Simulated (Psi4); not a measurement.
# CH2BCl2F (SMILES FB(Cl)CCl) at 3 levels

We compute a comparison of 3 runs (PBE/6-31G*, SVWN5/6-31G*, revPBE/6-31G*) of CH2BCl2F. 

The calculation is run with Psi4 1.11.

**1. The molecule**

CH2BCl2F: 7 atoms, total charge 0, spin state singlet. As SMILES, `FB(Cl)CCl`. The C4–H7 distance was set to 1.414 Å, away from the relaxed value.

Bond lengths: F1–B2 1.315 Å, B2–Cl3 1.747 Å, B2–C4 1.569 Å, C4–Cl5 1.795 Å, C4–H6 1.089 Å. Angles: F1–B2–Cl3 118.1°, F1–B2–C4 120.1°, Cl3–B2–C4 121.8°, B2–C4–Cl5 103.6°, B2–C4–H6 113.2°, Cl5–C4–H6 107.3°. A long bond or contact: C4–H7 1.414 Å.

**2. Energy and gradient at PBE/6-31G(d) (spherical functions) (run 1)**

Input file input.inp:

```
memory 2.2 GB

molecule {
  F
  B 1 R2
  Cl 2 R3 1 A3
  C 2 R4 1 A4 3 D4
  Cl 4 R5 2 A5 1 D5
  H 4 R6 2 A6 1 D6
  H 4 R7 6 A7 2 D7

  R2 = 1.315006
  R3 = 1.74747
  A3 = 118.10323
  R4 = 1.568774
  A4 = 120.10324
  D4 = -178.83371
  R5 = 1.794636
  A5 = 103.5702
  D5 = 86.72214
  R6 = 1.089441
  A6 = 113.18603
  D6 = -29.16073
  R7 = 1.413601
  A7 = 110.28618
  D7 = 129.61869
  symmetry c1
}

set basis 6-31G*
set puream true
set e_convergence 1e-09
set d_convergence 1e-08
set scf_type pk
set dft_radial_points 99
set dft_spherical_points 590

result, w = gradient('pbe', return_wfn=True)
oeprop(w, 'MAYER_INDICES', 'LOWDIN_CHARGES', 'WIBERG_LOWDIN_INDICES')
print_variables()
```

Command:

```sh
$ psi4 -n 1 input.inp input.out
```

input.out:

```text
[...]
  Running in c1 symmetry.
[...]
  Nuclear repulsion =  250.303035866106455
[...]
  Multiplicity = 1
[...]
  Nalpha       = 28
  Nbeta        = 28
[...]
    Number of basis functions: 82
[...]
   @RKS iter   1: -1083.67357461583401   -9.76217e-02   7.25984e-03 DIIS/ADIIS
[...]
   @RKS iter  12: -1083.85910330222373   -1.06866e-11   6.52673e-09 DIIS
[...]
    Orbital Energies [Eh]
    ---------------------
    Doubly Occupied:
       1A   -100.670379     2A   -100.667980     3A    -24.303748
       4A     -9.972664     5A     -9.185099     6A     -9.184934
       7A     -7.011013     8A     -7.007162     9A     -7.001540
      10A     -6.999074    11A     -6.998764    12A     -6.998223
      13A     -6.614641    14A     -1.135333    15A     -0.797333
      16A     -0.775172    17A     -0.612778    18A     -0.504948
      19A     -0.442600    20A     -0.433218    21A     -0.422570
      22A     -0.391580    23A     -0.371370    24A     -0.338087
      25A     -0.311997    26A     -0.293118    27A     -0.266630
      28A     -0.261881
[...]
  @RKS Final Energy: -1083.85910330222373
   => Energetics <=
    Nuclear Repulsion Energy =            250.3030358661064554
    One-Electron Energy =               -1994.0576604802263319
    Two-Electron Energy =                 736.5127729781767130
    DFT Exchange-Correlation Energy =     -76.6172516662806089
    Empirical Dispersion Energy =           0.0000000000000000
    VV10 Nonlocal Energy =                  0.0000000000000000
    Total Energy =                      -1083.8591033022237298
[...]
 Multipole Moments:
 ------------------------------------------------------------------------------------
     Multipole            Electronic (a.u.)      Nuclear  (a.u.)        Total (a.u.)
 ------------------------------------------------------------------------------------
 L = 1.  Multiply by 2.5417464519 to convert [e a0] to [Debye]
 Dipole X            :         -0.9413412            1.4962833            0.5549422
 Dipole Y            :         -3.1586512            3.4942653            0.3356141
 Dipole Z            :         -2.5826838            2.6253941            0.0427103
 Magnitude           :                                                    0.6499398
[...]
  -Total Gradient:
     Atom            X                  Y                   Z
    ------   -----------------  -----------------  -----------------
       1       -0.000188241082    -0.001359175002     0.014557477216
       2       -0.002178961750     0.001247246451    -0.011522333297
       3        0.000206295486     0.007797286908    -0.003814127652
       4       -0.026881984555     0.006329913450    -0.075876339851
       5        0.007105911765    -0.002314428829    -0.001397334891
       6       -0.005673936889    -0.006615347523    -0.001744192586
       7        0.027622911334    -0.005067092384     0.079779694551
[...]
```

Run time: 39 s. Hardware: 1 thread of Intel Xeon Platinum 8259CL at 2.50GHz (Skylake/Cascade Lake), shared host; peak memory 1 GiB.

**3. Energy and gradient at SVWN5/6-31G(d) (spherical functions) (run 2)**

Input file job.py:

```python
import psi4

psi4.set_memory(2200000000)
psi4.set_num_threads(1)
psi4.core.set_output_file('psi4.out', False)

m = psi4.geometry("""
F
B 1 1.315006
Cl 2 1.74747 1 118.10323
C 2 1.568774 1 120.10324 3 -178.83371
Cl 4 1.794636 2 103.5702 1 86.72214
H 4 1.089441 2 113.18603 1 -29.16073
H 4 1.413601 6 110.28618 2 129.61869
units angstrom
symmetry c1
no_reorient
no_com
""")

psi4.set_options({
    'basis': '6-31G*',
    'puream': True,
    'e_convergence': 1e-09,
    'd_convergence': 1e-08,
    'scf_type': 'pk',
    'dft_radial_points': 99,
    'dft_spherical_points': 590,
})

energy_value, wavefunction = psi4.gradient('scf', dft_functional={"name": "SVWN5", "x_functionals": {"LDA_X": {}}, "c_functionals": {"LDA_C_VWN": {}}}, molecule=m, return_wfn=True)
psi4.oeprop(wavefunction, 'MAYER_INDICES', 'MULLIKEN_CHARGES', 'WIBERG_LOWDIN_INDICES', title='SCF')
print('gradient / Eh bohr^-1')
print(energy_value.np.round(6))
print(f'energy = {wavefunction.energy():.10f} Eh')
```

Command:

```sh
$ python job.py
```

psi4.out, shortened:

```text
[...]
  Running in c1 symmetry.
[...]
  Nuclear repulsion =  250.303035866106455
[...]
  Multiplicity = 1
[...]
  Nalpha       = 28
  Nbeta        = 28
[...]
    Number of basis functions: 82
[...]
   @RKS iter   1: -1079.97241553163599   -4.96318e-02   7.61629e-03 DIIS/ADIIS
[...]
   @RKS iter  12: -1080.17890665007394   -1.86446e-11   9.34467e-09 DIIS
[...]
  @RKS Final Energy: -1080.17890665007394
   => Energetics <=
    Nuclear Repulsion Energy =            250.3030358661064554
    One-Electron Energy =               -1993.8031815840297440
    Two-Electron Energy =                 736.2050014781304981
    DFT Exchange-Correlation Energy =     -72.8837624102811503
    Empirical Dispersion Energy =           0.0000000000000000
    VV10 Nonlocal Energy =                  0.0000000000000000
    Total Energy =                      -1080.1789066500739409
[...]
 Multipole Moments:
 ------------------------------------------------------------------------------------
     Multipole            Electronic (a.u.)      Nuclear  (a.u.)        Total (a.u.)
 ------------------------------------------------------------------------------------
 L = 1.  Multiply by 2.5417464519 to convert [e a0] to [Debye]
 Dipole X            :         -0.9289671            1.4962833            0.5673162
 Dipole Y            :         -3.1486749            3.4942653            0.3455904
 Dipole Z            :         -2.5389710            2.6253941            0.0864231
 Magnitude           :                                                    0.6698876
[...]
  -Total Gradient:
     Atom            X                  Y                   Z
    ------   -----------------  -----------------  -----------------
       1       -0.000027632988    -0.001054051562     0.000555233922
       2       -0.000731382018     0.000436395628    -0.006482725964
       3        0.000418922555    -0.000587634311     0.000520037597
       4       -0.019250817234     0.012036915833    -0.074461954146
       5       -0.002154846390     0.001284570067     0.000123396098
       6       -0.006156567469    -0.007575967826    -0.000275052609
       7        0.027917433747    -0.004522938586     0.080009746548
[...]
  Mulliken Charges: (a.u.)
   Center  Symbol    Alpha    Beta     Spin     Total
       1     F     4.56464  4.56464  0.00000 -0.12927
       2     B     2.33314  2.33314  0.00000  0.33372
[...]
```

On the terminal:

```text
gradient / Eh bohr^-1
[[-2.8000e-05 -1.0540e-03  5.5500e-04]
 [-7.3100e-04  4.3600e-04 -6.4830e-03]
 [ 4.1900e-04 -5.8800e-04  5.2000e-04]
 [-1.9251e-02  1.2037e-02 -7.4462e-02]
 [-2.1550e-03  1.2850e-03  1.2300e-04]
 [-6.1570e-03 -7.5760e-03 -2.7500e-04]
 [ 2.7917e-02 -4.5230e-03  8.0010e-02]]
energy = -1080.1789066501 Eh
```

Wall time 26 s (1 thread of Intel Xeon Platinum 8259CL at 2.50GHz (Skylake/Cascade Lake), shared host); peak memory 0.5 GiB.

**4. The energy at revPBE/6-31G(d) (spherical functions) (run 3)**

Input file ch2bcl2f.xyz:

```xyz
7
CH2BCl2F
F      1.766298    -0.741349     1.091332
B      0.671798    -0.720049     0.362732
Cl     0.068398    -2.236849    -0.260868
C     -0.039802     0.642951     0.051432
Cl     0.801598     1.230651    -1.420768
H      0.107298     1.391151     0.829532
H     -1.413000     0.526600    -0.263300
```

Input file run.py:

```python
import numpy as np
from ase.calculators.psi4 import Psi4
from ase.io import read

atoms = read('ch2bcl2f.xyz')
calc = Psi4(atoms=atoms, method='revpbe', basis='6-31G*', memory='2200MB', num_threads=1, charge=0, multiplicity=1, label='ch2bcl2f')
calc.psi4.set_options({'puream': True, 'e_convergence': 1e-09, 'd_convergence': 1e-08, 'scf_type': 'pk', 'dft_radial_points': 99, 'dft_spherical_points': 590})
atoms.calc = calc

print(f'energy: {atoms.get_potential_energy():.6f} eV')
```

Command:

```sh
$ python run.py
```

ch2bcl2f.dat:

```text
[...]
  Running in c1 symmetry.
[...]
  Nuclear repulsion =  250.303040810500875
[...]
  Multiplicity = 1
[...]
  Nalpha       = 28
  Nbeta        = 28
[...]
    Number of basis functions: 82
[...]
   @RKS iter   1: -1084.02668233291183   -1.15860e-01   7.04191e-03 ADIIS/DIIS
[...]
   @RKS iter  12: -1084.20101757556836   -8.86757e-12   6.21374e-09 DIIS
[...]
    Orbital Energies [Eh]
    ---------------------
    Doubly Occupied:
       1A   -100.684248     2A   -100.681420     3A    -24.315010
       4A     -9.984454     5A     -9.186682     6A     -9.186435
       7A     -7.006978     8A     -7.002729     9A     -6.997036
      10A     -6.994669    11A     -6.994584    12A     -6.994140
      13A     -6.624505    14A     -1.136446    15A     -0.796597
      16A     -0.774055    17A     -0.612854    18A     -0.503435
      19A     -0.441075    20A     -0.431284    21A     -0.420614
      22A     -0.390169    23A     -0.370036    24A     -0.336497
      25A     -0.310389    26A     -0.291611    27A     -0.265693
      28A     -0.260755
[...]
  @RKS Final Energy: -1084.20101757556836
   => Energetics <=
    Nuclear Repulsion Energy =            250.3030408105008746
    One-Electron Energy =               -1994.0951874448182934
    Two-Electron Energy =                 736.5612626420517017
    DFT Exchange-Correlation Energy =     -76.9701335833028253
    Empirical Dispersion Energy =           0.0000000000000000
    VV10 Nonlocal Energy =                  0.0000000000000000
    Total Energy =                      -1084.2010175755683576
[...]
 Multipole Moments:
 ------------------------------------------------------------------------------------
     Multipole            Electronic (a.u.)      Nuclear  (a.u.)        Total (a.u.)
 ------------------------------------------------------------------------------------
 L = 1.  Multiply by 2.5417464519 to convert [e a0] to [Debye]
 Dipole X            :          2.8495938           -3.1960254           -0.3464316
 Dipole Y            :         -3.0657883            3.3318541            0.2660658
 Dipole Z            :          0.3169724            0.1600446            0.4770170
 Magnitude           :                                                    0.6468007
[...]
```

On the terminal:

```text
energy: -29502.612417 eV
```

Run time: 23 s. Hardware: 1 thread of Intel Xeon Platinum 8259CL at 2.50GHz (Skylake/Cascade Lake), shared host; peak memory 1.1 GiB.

**5. All runs side by side**

| run | level | properties | task | energy (Eh) | dipole moment (D) | HOMO energy (eV) | LUMO energy (eV) | wall time |
| --- | --- | --- | --- | --- | --- | --- | --- | --- |
| 1 | PBE/6-31G* (spherical functions) | (mayer, lowdin, wiberg) | gradient | -1083.859103 | 1.65 | -7.13 | -2.12 | 39 s |
| 2 | SVWN5/6-31G* (spherical functions) | (mayer, mulliken, wiberg) | gradient | -1080.178907 | 1.70 | -7.21 | -2.35 | 26 s |
| 3 | revPBE/6-31G* (spherical functions) | – | energy | -1084.201018 | 1.64 | -7.10 | -2.03 | 23 s |

**6. What came out**

| quantity | value |
| --- | --- |
| run 3: total energy | -1084.20102 Eh |
| run 3: dipole moment | 1.64 D |
| run 3: HOMO energy | -7.10 eV |
| run 3: LUMO energy | -2.03 eV |
| run 3: HOMO–LUMO gap | 5.07 eV |

**Reading.** The dipole moment (its size) runs from 1.64 D (revPBE/6-31G*) to 1.70 D (SVWN5/6-31G*). The HOMO–LUMO gap runs from 4.85 eV (SVWN5/6-31G*) to 5.07 eV (revPBE/6-31G*). Totals of different functionals can't be ranked against each other. All runs together took 88 s, the longest 39 s.
